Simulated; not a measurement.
# Cs3Hg: from a guess to a relaxed structure

Where does this trial cell of Cs3Hg go when cell and atoms are let free?

Program: an electronic-structure code. Level of theory: DFT PBE, scalar-relativistic, plane waves, PAW. These are calculated values, not measurements.

## (1) Starting point

It takes space group Im-3m (No. 229, cubic). Conventional cell: a = 8.696 Å, b = 8.696 Å, c = 8.696 Å, α = 90.00°, β = 90.00°, γ = 90.00°. Around Cs (site symmetry 4/mmm) lie 4 Cs at 4.35 Å and 2 Hg at 4.35 Å. Hg (site symmetry m-3m) is surrounded by 6 Cs at 4.35 Å.

As a file:

```
Cs Hg
1.0
    -4.34806    4.34806    4.34806
     4.34806   -4.34806    4.34806
     4.34806    4.34806   -4.34806
Cs Hg
3 1
Direct
  0.00000 0.50000 0.50000
  0.50000 0.00000 0.50000
  0.50000 0.50000 0.00000
  0.00000 0.00000 0.00000
```

The cell is invented: random cell by space group and Wyckoff sites (Im-3m, No. 229). Its size is a rough estimate.

## (2) A first look at the guess

Input file input.yaml:

```yaml
crystal:
  lattice:
    - [-4.34806001, 4.34806001, 4.34806001]
    - [4.34806001, -4.34806001, 4.34806001]
    - [4.34806001, 4.34806001, -4.34806001]
  atoms:
    - { symbol: Cs, position: [0.0, 0.5, 0.5] }
    - { symbol: Cs, position: [0.5, 0.0, 0.5] }
    - { symbol: Cs, position: [0.5, 0.5, 0.0] }
    - { symbol: Hg, position: [0.0, 0.0, 0.0] }
basis:
  ecutwfc: 420
kpoints:
  mp_grid: { grid: [4, 4, 4] }
hamiltonian:
  xc: pbe
scf:
  occupations: { method: gaussian, width: 0.1 }
  lower_state_search: "off"
output:
  forces: true
  stress: true
  eigenvalues: true
```

Run with:

```
> dft run input.yaml --threads 1 --pin off --max-ram 2048MiB --backend cpu --events-out ev --progress --plain --runs-dir out
```

Further runs follow: a loose first relaxation; relaxation on the finer mesh; relaxation repeated from the relaxed cell.

**Question.** What will these runs give? Wanted: conventional cell; volume; energy over the elements; gap on the mesh.

**Answer**, as computed:

| quantity | value |
| --- | --- |
| symmetry at the end (tolerance 0.05 Å) | space group Im-3m (No. 229) |
| conventional cell | a = 8.978 Å, b = 8.978 Å, c = 8.978 Å, α = 90.00°, β = 90.00°, γ = 90.00° |
| volume | 90.46 Å³/atom |
| energy over the elements | +0.05 eV/atom |
| gap on the mesh | none (metal) |

In words: The space group Im-3m (No. 229) is kept, and the volume per atom grows by 10.0 % from the first guess. The formation energy of this structure is too near zero to say whether it is bound against the elements. No finished test with a distortion of lower symmetry is shown, so the end may be a saddle point. The runs treat Hg without spin-orbit coupling.

Wall times with 4 atoms in the input, where recorded: PBE single point, 4.4 s; PBE cell relaxation (3 runs), 9.4 to 79 s each. They ran on one thread of Arm Neoverse V2. This isn't a like-for-like benchmark. The hosts were shared with other jobs. The program was a development build.
